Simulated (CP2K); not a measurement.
# GeHF (SMILES [F][GeH]) at PM6

What is the energy change on altering one bond length of GeHF at PM6? 

Program for the calculation: CP2K 2026.2.

4 further runs of the same task are left out: 1 that didn't finish, 3 set aside as unsound or not needed.

## (1) Starting point

GeHF: 3 atoms, total charge 0, spin state singlet. SMILES: `[F][GeH]`. Geometry: relaxed at PBE0-D4/def2-TZVP.

Bond lengths: F1–Ge2 1.757 Å, Ge2–H3 1.609 Å. Angles: F1–Ge2–H3 94.2°.

## (2) Energy and forces at PM6

gas.inp

```
&GLOBAL
  PROJECT_NAME gas
  RUN_TYPE ENERGY_FORCE
  PRINT_LEVEL MEDIUM
&END GLOBAL

&FORCE_EVAL
  METHOD Quickstep
  &DFT
    &QS
      METHOD PM6
      EPS_DEFAULT 1.0E-10
      &SE
        &COULOMB
          CUTOFF [angstrom] 50
          RC_RANGE [angstrom] 0
        &END COULOMB
        &EXCHANGE
          CUTOFF [angstrom] 50
          RC_RANGE [angstrom] 0
        &END EXCHANGE
      &END SE
    &END QS
    &POISSON
      PERIODIC NONE
      POISSON_SOLVER ANALYTIC
    &END POISSON
    # SCF settings
    &SCF
      SCF_GUESS ATOMIC
      EPS_SCF 1.0E-07
      MAX_SCF 40
      &OT
        MINIMIZER DIIS
        PRECONDITIONER FULL_ALL
      &END OT
      &OUTER_SCF
        EPS_SCF 1.0E-07
        MAX_SCF 8
      &END OUTER_SCF
    &END SCF
    &PRINT
      &MOMENTS
        PERIODIC F
        REFERENCE COM
        MAX_MOMENT 1
      &END MOMENTS
      &MO_CUBES
        NLUMO 5
        NHOMO -1
        WRITE_CUBE F
      &END MO_CUBES
      &HIRSHFELD OFF
      &END HIRSHFELD
    &END PRINT
  &END DFT
  &SUBSYS
    &CELL
      ABC 11.3 12.3 10.8
      PERIODIC NONE
    &END CELL
    &COORD
      F      0.672100     1.012600     0.469700
      Ge    -0.657900     0.195200    -0.335600
      H     -0.025200    -1.272700    -0.147400
    &END COORD
    &TOPOLOGY
      &CENTER_COORDINATES
      &END CENTER_COORDINATES
    &END TOPOLOGY
  &END SUBSYS
  # extra output
  &PRINT
    &FORCES ON
    &END FORCES
  &END PRINT
&END FORCE_EVAL
```

Launch:

```sh
OMP_NUM_THREADS=1 cp2k.psmp -i gas.inp -o gas.out
```

Standard output:

```text
CP2K| version string:                                       CP2K version 2026.2
[...]
 GLOBAL| Method name                                                        CP2K
[...]
 GLOBAL| Run type                                                   ENERGY_FORCE
[...]
                             - Atoms:                                          3
[...]
                             - Spherical basis functions:                      9
[...]
 Number of electrons:                                                         12
[...]
     1 OT DIIS     0.15E+00    0.0     0.48469637       -19.4707434952 -1.95E+01
[...]
    30 OT DIIS     0.15E+00    0.0     0.00000009       -20.7279098624 -9.59E-14
  *** SCF run converged in    30 steps ***
  Core-core repulsion energy [eV]:                            242.64675033758175
  Core Hamiltonian energy [eV]:                              -948.91283791538365
  Two-electron integral energy [eV]:                          284.46195153816751
  Electronic energy [eV]:                                    -806.68186214629986
  Total energy [eV]:                                         -564.03511180871806
  Atomic reference energy [eV]:                               563.03673226618173
  Heat of formation [kcal/mol]:                               -23.02318101917223
[...]
 SE_DIPOLE| Moment [Debye]          1.50222074       2.21884621       1.04557024
 SE_DIPOLE| Derivative [a.u.]       0.00000000       0.00000000       0.00000000
 *** WARNING in qs_scf_post_se.F:140 :: Printing of MO cube files not ***
 *** implemented for Semi-Empirical method.                           ***
 ENERGY| Total FORCE_EVAL ( QS ) energy [hartree]            -20.727909862357890
 FORCES| Atomic forces [hartree/bohr]
 FORCES|   Atom     x               y               z               |f|
 FORCES|      1  5.29669623E-04  3.05358477E-03  6.07132204E-04   3.15809110E-03
 FORCES|      2  7.55596178E-03 -1.60780847E-02  2.39993890E-03   1.79264350E-02
 FORCES|      3 -8.08563140E-03  1.30244999E-02 -3.00707110E-03   1.56223401E-02
 FORCES| Sum    -4.85722573E-17  1.11022302E-16 -4.16333634E-17
 FORCES| Total atomic force                                       1.28134901E-16
[...]
```

Run time: 0.77 s. Hardware: 1 thread of Arm Neoverse N1, shared host; peak memory 0.14 GiB.

## (3) The distorted shape

qs.inp

```
&GLOBAL
 PROJECT qs
 RUN_TYPE ENERGY_FORCE
 PRINT_LEVEL MEDIUM
&END GLOBAL

&FORCE_EVAL
 METHOD QUICKSTEP
 &DFT
  &QS
   METHOD PM6
   EPS_DEFAULT 1.0E-10
   &SE
    &COULOMB
     CUTOFF [angstrom] 50
     RC_RANGE [angstrom] 0
    &END COULOMB
    &EXCHANGE
     CUTOFF [angstrom] 50
     RC_RANGE [angstrom] 0
    &END EXCHANGE
   &END SE
  &END QS
  &POISSON
   PERIODIC NONE
   POISSON_SOLVER ANALYTIC
  &END POISSON
  &SCF
   SCF_GUESS ATOMIC
   EPS_SCF 1.0E-07
   MAX_SCF 40
   &OT
    MINIMIZER DIIS
    PRECONDITIONER FULL_ALL
   &END OT
   &OUTER_SCF
    EPS_SCF 1.0E-07
    MAX_SCF 8
   &END OUTER_SCF
  &END SCF
  # extra output
  &PRINT
   &MOMENTS
    PERIODIC F
    REFERENCE COM
    MAX_MOMENT 1
   &END MOMENTS
   &MO_CUBES
    NLUMO 5
    NHOMO -1
    WRITE_CUBE F
   &END MO_CUBES
   &HIRSHFELD OFF
   &END HIRSHFELD
  &END PRINT
 &END DFT
 # structure
 &SUBSYS
  &CELL
   ABC 11.3 12.4 10.8
   PERIODIC NONE
  &END CELL
  &COORD
   F      0.608845     1.159354     0.450885
   Ge    -0.721155     0.341954    -0.354415
   H     -0.025200    -1.272700    -0.147400
  &END COORD
  &TOPOLOGY
   &CENTER_COORDINATES
   &END CENTER_COORDINATES
  &END TOPOLOGY
 &END SUBSYS
 # extra output
 &PRINT
  &FORCES ON
  &END FORCES
 &END PRINT
&END FORCE_EVAL
```

Launch:

```sh
OMP_NUM_THREADS=1 cp2k.psmp -i qs.inp -o qs.out
```

Standard output:

```text
CP2K| version string:                                       CP2K version 2026.2
[...]
 GLOBAL| Method name                                                        CP2K
[...]
 GLOBAL| Run type                                                   ENERGY_FORCE
[...]
                             - Atoms:                                          3
[...]
                             - Spherical basis functions:                      9
[...]
 Number of electrons:                                                         12
[...]
     1 OT DIIS     0.15E+00    0.0     0.48146646       -19.4831112073 -1.95E+01
[...]
    28 OT DIIS     0.15E+00    0.0     0.00000006       -20.7176804275 -2.13E-13
  *** SCF run converged in    28 steps ***
  Core-core repulsion energy [eV]:                            238.90434290699682
  Core Hamiltonian energy [eV]:                              -948.11329226129396
  Two-electron integral energy [eV]:                          290.90438925093025
  Electronic energy [eV]:                                    -802.66109763582892
  Total energy [eV]:                                         -563.75675472883211
  Atomic reference energy [eV]:                               563.03673226618173
  Heat of formation [kcal/mol]:                               -16.60411375553251
[...]
 SE_DIPOLE| Moment [Debye]          1.63106386       1.91268243       1.08313511
 SE_DIPOLE| Derivative [a.u.]       0.00000000       0.00000000       0.00000000
 *** WARNING in qs_scf_post_se.F:140 :: Printing of MO cube files not ***
 *** implemented for Semi-Empirical method.                           ***
 ENERGY| Total FORCE_EVAL ( QS ) energy [hartree]            -20.717680427451018
 FORCES| Atomic forces [hartree/bohr]
 FORCES|   Atom     x               y               z               |f|
 FORCES|      1 -7.48892289E-05  1.53573730E-03  1.20715905E-04   1.54229368E-03
 FORCES|      2  2.02011629E-02 -4.52070284E-02  6.18321928E-03   4.98998457E-02
 FORCES|      3 -2.01262737E-02  4.36712911E-02 -6.30393518E-03   4.84973005E-02
 FORCES| Sum    -5.55111512E-17  5.55111512E-17  1.04083409E-16
 FORCES| Total atomic force                                       1.30369980E-16
[...]
```

It took 0.7 s on 1 thread of Arm Neoverse N1, shared host; peak memory 0.14 GiB.

## (4) Results

At PM6:

```
                                                          quantity           value
                                         first shape: total energy    -20.72791 Eh
                                        first shape: dipole moment          2.88 D
            first shape: heat of formation at this unrelaxed shape  -23.0 kcal/mol
                             first shape: largest force on an atom      0.922 eV/Å
                                     distorted shape: total energy    -20.71768 Eh
                                    distorted shape: dipole moment          2.74 D
        distorted shape: heat of formation at this unrelaxed shape  -16.6 kcal/mol
                         distorted shape: largest force on an atom      2.566 eV/Å
energy change with the Ge2–H3 bond stretched from 1.609 to 1.770 Å        0.278 eV
```

In words: With the Ge2–H3 bond stretched from 1.609 to 1.770 Å the energy rises by 0.28 eV (6.4 kcal/mol). The first shape isn't relaxed at this level, so the change isn't measured from a minimum. The largest force (first shape) is 0.92 eV/Å: the shape isn't a stationary point for this species at this level.
